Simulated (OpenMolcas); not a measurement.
**CHAlFO+ (SMILES [O+]#[C][AlH][F]) at 6 levels**

We compute a comparison of 6 runs (HF/3-21G, HF/def2-SVP, B3LYP/6-31G*, PBE0/def2-SVP, TPSS/6-31G**, CCSD/6-31G*) of CHAlFO+. 

Program for the calculation: OpenMolcas 26.06.

3 further runs of the same task are left out: 3 set aside as unsound or not needed.

## 1. The structure to begin with

CHAlFO+: 5 atoms, total charge +1, spin state singlet. SMILES: `[O+]#[C][AlH][F]`. Geometry: a GFN2-xTB relaxation, a rough one for these elements and not checked as a minimum.

Bond lengths: O1–C2 1.103 Å, C2–Al3 2.205 Å, Al3–F4 1.616 Å, Al3–H5 1.492 Å. Angles: O1–C2–Al3 171.0°, C2–Al3–F4 96.6°, C2–Al3–H5 117.4°, F4–Al3–H5 146.0°.

## 2. Energy and gradient at HF/3-21G (run 1)

File input.xyz:

```xyz
5

O      0.875470    -1.765280     1.316800
C      0.590070    -0.886690     0.714870
Al    -0.292060     0.719910    -0.510680
F     -1.742320     0.033220    -0.702740
H      0.568840     1.898850    -0.818240
```

File mol.inp:

```
* CHAlFO Hartree-Fock

&GATEWAY
 BasLib=$CurrDir
 Coord=input.xyz
 Basis=3-21G
 Group=NoSym

&SEWARD

&SCF
 Charge=1
 Thresholds=1e-10 1e-07 1e-07 1e-05
 PrOrbitals=1 2

&ALASKA
```

The basis set 3-21G is read from a file made from the Basis Set Exchange's data (not shown).

The run is started by

```
export MOLCAS_MEM=1860
pymolcas mol.inp > mol.log
```

Standard output:

```text
--- Start Module: gateway ---
[...]
--- Stop Module: gateway /rc=_RC_ALL_IS_WELL_ ---
[...]
      Basis functions           42
[...]
--- Start Module: scf ---
[...]
       Convergence after  18 Iterations
[...]
::    Total SCF energy                               -451.9661220650
[...]
      Total spin, S                                     0.0000000000
[...]
      Total electronic charge=   36.000000
      Total            charge=    1.000000
[...]
      Dipole Moment (debye):
      Origin of the operator (angstrom)=   -0.2577   -0.2255    0.0225
                   X=  3.3632E+00               Y=  2.5563E+00               Z= -9.4398E-02           Total=  4.2255E+00
      Center of Charge (angstrom)
[...]
--- Stop Module: scf /rc=_RC_ALL_IS_WELL_ ---
--- Start Module: alaska ---
[...]
 *              Molecular gradients               *
 **************************************************
  Irreducible representation: a
 ------------------------------------------------------------------------------------------
                              X                       Y                       Z
 ------------------------------------------------------------------------------------------
  O1               -1.05306280800237E-02    1.75347945726969E-02   -1.36419959538312E-02
  C2                1.18218929607603E-02   -1.61790584562738E-02    1.32591059845897E-02
  AL3               2.44220736570533E-03    1.14022472439137E-02   -5.10956916619909E-03
  F4                8.30321907175424E-03    3.43191749916727E-03    1.36130318527972E-03
  H5               -1.20366913182162E-02   -1.61899008594699E-02    4.13115595016811E-03
 ------------------------------------------------------------------------------------------
--- Stop Module: alaska /rc=_RC_ALL_IS_WELL_ ---
[...]
```

It took 2.3 s on 1 thread of Arm Neoverse V1, shared host; peak memory 0.38 GiB.

## 3. Energy and gradient at HF/def2-SVP (run 2)

File mol.input:

```
&GATEWAY
BASLIB=$CurrDir
BASISSET
O.def2-SVP....
O1 0.875470 -1.765280 1.316800 angstrom
End of Basis
BASISSET
C.def2-SVP....
C2 0.590070 -0.886690 0.714870 angstrom
End of Basis
BASISSET
Al.def2-SVP....
Al3 -0.292060 0.719910 -0.510680 angstrom
End of Basis
BASISSET
F.def2-SVP....
F4 -1.742320 0.033220 -0.702740 angstrom
End of Basis
BASISSET
H.def2-SVP....
H5 0.568840 1.898850 -0.818240 angstrom
End of Basis
&SEWARD
&SCF
CHARGE=1
THRESHOLDS=1e-10 1e-07 1e-07 1e-05
PRORBITALS=1 2
&ALASKA
```

The basis set def2-SVP is read from a file made from the Basis Set Exchange's data (not shown).

The run is started by

```
export MOLCAS_MEM=1860
pymolcas mol.input > mol.log
```

Standard output:

```text
--- Start Module: gateway ---
[...]
--- Stop Module: gateway /rc=_RC_ALL_IS_WELL_ ---
[...]
      Basis functions           65
[...]
--- Start Module: scf ---
[...]
       Convergence after  17 Iterations
[...]
::    Total SCF energy                               -454.2230493157
[...]
      Total spin, S                                     0.0000000000
[...]
      Total electronic charge=   36.000000
      Total            charge=    1.000000
[...]
      Dipole Moment (debye):
      Origin of the operator (angstrom)=   -0.2577   -0.2255    0.0225
                   X=  3.2648E+00               Y=  2.2955E+00               Z=  9.6994E-03           Total=  3.9910E+00
      Center of Charge (angstrom)
[...]
--- Stop Module: scf /rc=_RC_ALL_IS_WELL_ ---
[...]
--- Start Module: alaska ---
[...]
 *              Molecular gradients               *
 **************************************************
  Irreducible representation: a
 ------------------------------------------------------------------------------------------
                              X                       Y                       Z
 ------------------------------------------------------------------------------------------
  O1                7.33540021483847E-03   -3.26245279868154E-02    2.12687531080480E-02
  C2               -6.06957241875761E-03    3.30262517128723E-02   -2.11009443515930E-02
  AL3               9.37456481391763E-03    9.54668010850135E-03   -1.42138500448930E-03
  F4               -9.65195812117514E-04    7.35911775398002E-04   -7.91988729657245E-04
  H5               -9.67519679785500E-03   -1.06843156099541E-02    2.04556497760444E-03
 ------------------------------------------------------------------------------------------
--- Stop Module: alaska /rc=_RC_ALL_IS_WELL_ ---
[...]
```

Wall time 4.2 s (1 thread of Arm Neoverse V1, shared host); peak memory 0.4 GiB.

Run 3 isn't shown in full; the table further down has it.

## 4. Energy and forces at PBE0/def2-SVP (run 4)

File calc.input:

```
* CHAlFO Kohn-Sham DFT

&GATEWAY
 BasLib=$CurrDir
 Coord
 5
 bohr
 O      1.65439853    -3.33589573     2.48839136
 C      1.11507069    -1.67560126     1.35090851
 Al    -0.55191341     1.36043273    -0.96504534
 F     -3.29250762     0.06277670    -1.32798614
 H      1.07495181     3.58830645    -1.54624950
 Basis=def2-SVP
 Group=NoSym

&SEWARD
 GridInput
 Grid=UltraFine
 End of Grid

&SCF
 Charge=1
 KSDFT=PBE0
 Thresholds=1e-10 1e-07 1e-07 1e-05
 PrOrbitals=1 1

&ALASKA
```

The basis set def2-SVP is read from a file made from the Basis Set Exchange's data (not shown).

The run is started by

```
export MOLCAS_MEM=1860
pymolcas calc.input > calc.log
```

Standard output:

```text
--- Start Module: gateway ---
[...]
--- Stop Module: gateway /rc=_RC_ALL_IS_WELL_ ---
[...]
      Basis functions           65
[...]
--- Start Module: scf ---
[...]
       Convergence after  17 Iterations
[...]
::    Total KS-DFT energy                            -455.3769007261
[...]
      Total spin, S                                     0.0000000000
[...]
      Total electronic charge=   36.000000
      Total            charge=    1.000000
[...]
      Dipole Moment (debye):
      Origin of the operator (angstrom)=   -0.2577   -0.2255    0.0225
                   X=  3.0877E+00               Y=  1.8862E+00               Z=  1.6820E-01           Total=  3.6221E+00
      Center of Charge (angstrom)
[...]
--- Stop Module: scf /rc=_RC_ALL_IS_WELL_ ---
[...]
--- Start Module: alaska ---
[...]
 *              Molecular gradients               *
 **************************************************
  Irreducible representation: a
 ------------------------------------------------------------------------------------------
                              X                       Y                       Z
 ------------------------------------------------------------------------------------------
  O1               -1.02725556437653E-02    2.44358943504146E-02   -1.74939921582915E-02
  C2                1.28866611482270E-02   -2.68864332243037E-02    1.97711394248072E-02
  AL3              -2.48352152976139E-04    1.09558610448115E-02   -5.97891089693570E-03
  F4                9.37692589088357E-03    5.60213545823096E-03    5.93568675960388E-04
  H5               -1.17426792423045E-02   -1.41074576292120E-02    3.10819495448600E-03
 ------------------------------------------------------------------------------------------
--- Stop Module: alaska /rc=_RC_ALL_IS_WELL_ ---
[...]
```

It took 15 s on 1 thread of Arm Neoverse V1, shared host; peak memory 0.4 GiB.

Run 5 isn't shown in full; the table further down has it.

## 5. A single-point energy at CCSD/6-31G(d) (spherical functions) (run 6)

File test.input:

```
* CHAlFO CCSD

&GATEWAY
 BasLib=$CurrDir
 BasisSet
 O.6-31Gs....
 O1 0.875470 -1.765280 1.316800 angstrom
 End of Basis
 BasisSet
 C.6-31Gs....
 C2 0.590070 -0.886690 0.714870 angstrom
 End of Basis
 BasisSet
 Al.6-31Gs....
 Al3 -0.292060 0.719910 -0.510680 angstrom
 End of Basis
 BasisSet
 F.6-31Gs....
 F4 -1.742320 0.033220 -0.702740 angstrom
 End of Basis
 BasisSet
 H.6-31Gs....
 H5 0.568840 1.898850 -0.818240 angstrom
 End of Basis

&SEWARD

&SCF
 Charge=1
 Thresholds=1e-10 1e-07 1e-07 1e-05
 PrOrbitals=0

&RASSCF
 FileOrb=$Project.ScfOrb
 Spin=1
 Nactel=0 0 0
 Inactive=18
 Ras2=0
 OutOrbitals=Canonical
 OrbListing=Few

&MOTRA
 JobIph
 Frozen=8

&CCSDT
 CCSD
 Iterations=80
 Accuracy=1e-08
 Extrapolation=5 4
```

The basis set 6-31G* is read from a file made from the Basis Set Exchange's data (not shown).

The run is started by

```
export MOLCAS_MEM=1860
pymolcas test.input > test.log
```

Standard output:

```text
--- Start Module: gateway ---
[...]
--- Stop Module: gateway /rc=_RC_ALL_IS_WELL_ ---
[...]
      Basis functions           62
[...]
       Convergence after  17 Iterations
[...]
::    Total SCF energy                               -454.4588226992
[...]
      Total spin, S                                     0.0000000000
[...]
      Number of active orbitals                  0
[...]
      Spin quantum number                      0.0
[...]
      Active orbitals                            0
[...]
      Number of CSFs                             1
[...]
      Number of root(s) required                 1
[...]
      Convergence after  4 iterations
[...]
      Natural orbitals and occupation numbers for root  1
      ************************************************************************************************************************
      *                                                    Final results                                                     *
      ************************************************************************************************************************
[...]
::    RASSCF root number  1 Total energy:   -454.45882270
[...]
      Total electronic charge=   36.000000
      Total            charge=    1.000000
[...]
      Dipole Moment (debye):
      Origin of the operator (angstrom)=   -0.2577   -0.2255    0.0225
                   X=  3.1672E+00               Y=  2.3014E+00               Z= -3.1932E-02           Total=  3.9152E+00
      Center of Charge (angstrom)
[...]
--- Start Module: motra ---
[...]
--- Stop Module: motra /rc=_RC_ALL_IS_WELL_ ---
--- Start Module: ccsdt ---
[...]
      Convergence after                    15  Iterations
      Total energy (diff) :    -454.96940137      -0.00000000
[...]
--- Stop Module: ccsdt /rc=_RC_ALL_IS_WELL_ ---
[...]
```

It took 9 s on 1 thread of Arm Neoverse V1, shared host; peak memory 0.4 GiB.

## 6. The series

```
run                               level  integration grid      task  energy (Eh)  HOMO energy (eV)  LUMO energy (eV)  HOMO–LUMO gap (eV)  wall time
  1                            HF/3-21G                 –  gradient  -451.966122            -20.10             -5.12               14.98      2.3 s
  2                         HF/def2-SVP                 –  gradient  -454.223049            -20.07             -5.16               14.92      4.2 s
  3  B3LYP/6-31G* (spherical functions)         UltraFine  gradient  -455.957449            -16.23             -8.78                7.44       18 s
  4                       PBE0/def2-SVP         UltraFine  gradient  -455.376901            -16.46             -8.64                7.81       15 s
  5  TPSS/6-31G** (spherical functions)         UltraFine  gradient  -455.981208            -15.05             -9.40                5.65       26 s
  6   CCSD/6-31G* (spherical functions)                 –    energy  -454.969401            -20.09             -5.05               15.03        9 s
```

## 7. Summary of results

| quantity | value |
| --- | --- |
| run 6: total energy | -454.96940 Eh |
| run 6: HOMO energy (Hartree–Fock orbitals) | -20.09 eV |
| run 6: LUMO energy (Hartree–Fock orbitals) | -5.05 eV |
| run 6: HOMO–LUMO gap (Hartree–Fock orbitals) | 15.03 eV |
| run 6: correlation energy (8 core orbitals frozen) | -510.6 mEh |

Over runs 1, 2, 3, 4, 5 the HOMO–LUMO gap runs from 5.65 eV (TPSS/6-31G**) to 14.98 eV (HF/3-21G). The two ends differ in method and basis. Totals of different functionals can't be ranked against each other. All runs together took 75 s, the longest 26 s.
